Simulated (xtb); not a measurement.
**AlO (oxoaluminum) at GFN2-xTB**

What is the electronic atomisation energy of AlO (oxoaluminum) at GFN2-xTB? 

Program for the calculation: xtb 6.7.1.

8 further runs of the same task are left out: 8 set aside as unsound or not needed.

**1. The structure to begin with**

AlO: 2 atoms, total charge 0, spin state doublet. As SMILES, `[O]=[Al]`. The shape comes from GFN2-xTB, which is rough for such elements, and wasn't checked as a minimum.

Bond lengths: O1–Al2 1.570 Å.

**2. Energy and forces at GFN2-xTB**

in.coord

```
$coord angs
     0.0000000     0.0000000     0.0000000  O
     0.0000000     0.0000000     1.5700500  Al
$end
```

Command:

```console
$ xtb in.coord -u 1 --gfn 2 --json --grad -P 1 > run.log
```

Output (excerpt; [...] marks lines left out):

```text
* xtb version 6.7.1
[...]
          :  # basis functions                  14          :
[...]
          :  # electrons                         9          :
[...]
          :  Hamiltonian                  GFN2-xTB          :
[...]
          :  net charge                          0          :
          :  unpaired electrons                  1          :
[...]
   *** convergence criteria satisfied after 13 iterations ***
[...]
         ::                     SUMMARY                     ::
         :::::::::::::::::::::::::::::::::::::::::::::::::::::
         :: total energy              -5.094132115071 Eh    ::
         :: gradient norm              0.000120521551 Eh/a0 ::
         :: HOMO-LUMO gap              3.787839493888 eV    ::
         ::.................................................::
         :: SCC energy                -5.124600597380 Eh    ::
         :: -> isotropic ES            0.045567264202 Eh    ::
         :: -> anisotropic ES          0.009503833901 Eh    ::
         :: -> anisotropic XC          0.000563350192 Eh    ::
         :: -> dispersion             -0.000538787027 Eh    ::
         :: repulsion energy           0.030468482309 Eh    ::
         :: add. restraining           0.000000000000 Eh    ::
         :: total charge               0.000000000045 e     ::
         :::::::::::::::::::::::::::::::::::::::::::::::::::::
[...]
         5        1.0000           -0.3919291             -10.6649 (HOMO)
         6                         -0.2527286              -6.8771 (LUMO)
[...]
     #   Z          covCN         q      C6AA      α(0)
     1   8 O        0.736    -0.460    22.964     6.422
     2  13 Al       0.736     0.460   357.245    49.281
[...]
     #   Z sym  total        # sym  WBO       # sym  WBO       # sym  WBO
 ---------------------------------------------------------------------------
     1   8 O    2.247 --     2 Al   2.247
     2  13 Al   2.247 --     1 O    2.247
 ---------------------------------------------------------------------------
[...]
molecular dipole:
                 x           y           z       tot (Debye)
 q only:        0.000       0.000       1.363
   full:       -0.000       0.000       1.783       4.531
molecular quadrupole (traceless):
[...]
          | TOTAL ENERGY               -5.094132115071 Eh   |
          | GRADIENT NORM               0.000120521551 Eh/α |
          | HOMO-LUMO GAP               3.787839493888 eV   |
           -------------------------------------------------
[...]
```

Standard error:

```text
normal termination of xtb
```

Wall time 0.1 s (1 thread of AMD EPYC 7R43 (Zen 3), shared host).

**3. The Al atom: a single-point energy at GFN2-xTB**

start.xyz

```xyz
1

Al     0.000000     0.000000     0.000000
```

Command:

```console
$ xtb start.xyz -u 1 --json --scc --gfn 2 --parallel 1 | tee out.txt
```

Output (excerpt; [...] marks lines left out):

```text
* xtb version 6.7.1
[...]
          :  # basis functions                  10          :
[...]
          :  # electrons                         3          :
[...]
          :  Hamiltonian                  GFN2-xTB          :
[...]
          :  net charge                          0          :
          :  unpaired electrons                  1          :
[...]
   *** convergence criteria satisfied after 3 iterations ***
[...]
         ::                     SUMMARY                     ::
         :::::::::::::::::::::::::::::::::::::::::::::::::::::
         :: total energy              -0.905328611479 Eh    ::
         :: gradient norm              0.000000000000 Eh/a0 ::
         :: HOMO-LUMO gap              0.000000000000 eV    ::
         ::.................................................::
         :: SCC energy                -0.905328611479 Eh    ::
         :: -> isotropic ES            0.000000000000 Eh    ::
         :: -> anisotropic ES          0.000000000000 Eh    ::
         :: -> anisotropic XC          0.000000000000 Eh    ::
         :: -> dispersion              0.000000000000 Eh    ::
         :: repulsion energy           0.000000000000 Eh    ::
         :: add. restraining           0.000000000000 Eh    ::
         :: total charge              -0.000000000000 e     ::
         :::::::::::::::::::::::::::::::::::::::::::::::::::::
[...]
         2        0.3333           -0.2178443              -5.9278 (HOMO)
         3        0.3333           -0.2178443              -5.9278 (LUMO)
[...]
     #   Z          covCN         q      C6AA      α(0)
     1  13 Al       0.000    -0.000   551.912    60.858
 Mol. C6AA /au·bohr⁶  :        551.911958
 Mol. C8AA /au·bohr⁸  :      52895.772532
 Mol. α(0) /au        :         60.858365
[...]
molecular dipole:
                 x           y           z       tot (Debye)
 q only:        0.000       0.000       0.000
   full:        0.000       0.000       0.000       0.000
molecular quadrupole (traceless):
[...]
          | TOTAL ENERGY               -0.905328611479 Eh   |
          | GRADIENT NORM               0.000000000000 Eh/α |
          | HOMO-LUMO GAP               0.000000000000 eV   |
           -------------------------------------------------
[...]
```

Standard error:

```text
normal termination of xtb
```

Wall time 0.073 s (1 thread of AMD EPYC 7R43 (Zen 3), shared host).

**4. The O atom: the energy at GFN2-xTB**

input.inp

```
$chrg 0
$spin 2
$end
```

start.xyz

```xyz
1
oxoaluminum
O      0.00000     0.00000     0.00000
```

Run the same way, it converges to -3.76761 Eh (log not shown).

**5. Outcome**

Level: GFN2-xTB.

```
                                quantity         value
                  molecule: total energy   -5.09413 Eh
                 molecule: dipole moment        4.53 D
   molecule: HOMO energy (partly filled)     -10.66 eV
                   molecule: LUMO energy      -6.88 eV
             molecule: dispersion energy  -1.41 kJ/mol
      molecule: largest force on an atom    0.004 eV/Å
molecule: mean polarisability (D4 model)    55.7 bohr³
                   Al atom: total energy   -0.90533 Eh
                  Al atom: dipole moment        0.00 D
    Al atom: HOMO energy (partly filled)      -5.93 eV
                    Al atom: LUMO energy      -5.93 eV
 Al atom: mean polarisability (D4 model)    60.9 bohr³
                    O atom: total energy   -3.76761 Eh
                   O atom: dipole moment        0.00 D
     O atom: HOMO energy (partly filled)     -15.50 eV
  O atom: mean polarisability (D4 model)     5.2 bohr³
           electronic atomisation energy     11.461 eV
```

What this shows: The method runs without spin polarisation, so open shells lack the exchange term that lowers high spin: such energies come out too high. Taking the molecule apart into free atoms costs 11.46 eV (1106 kJ/mol), before zero-point energy and without spin-orbit coupling. Tight-binding and semi-empirical models aren't fitted to free atoms, so this value can be far from the true one.
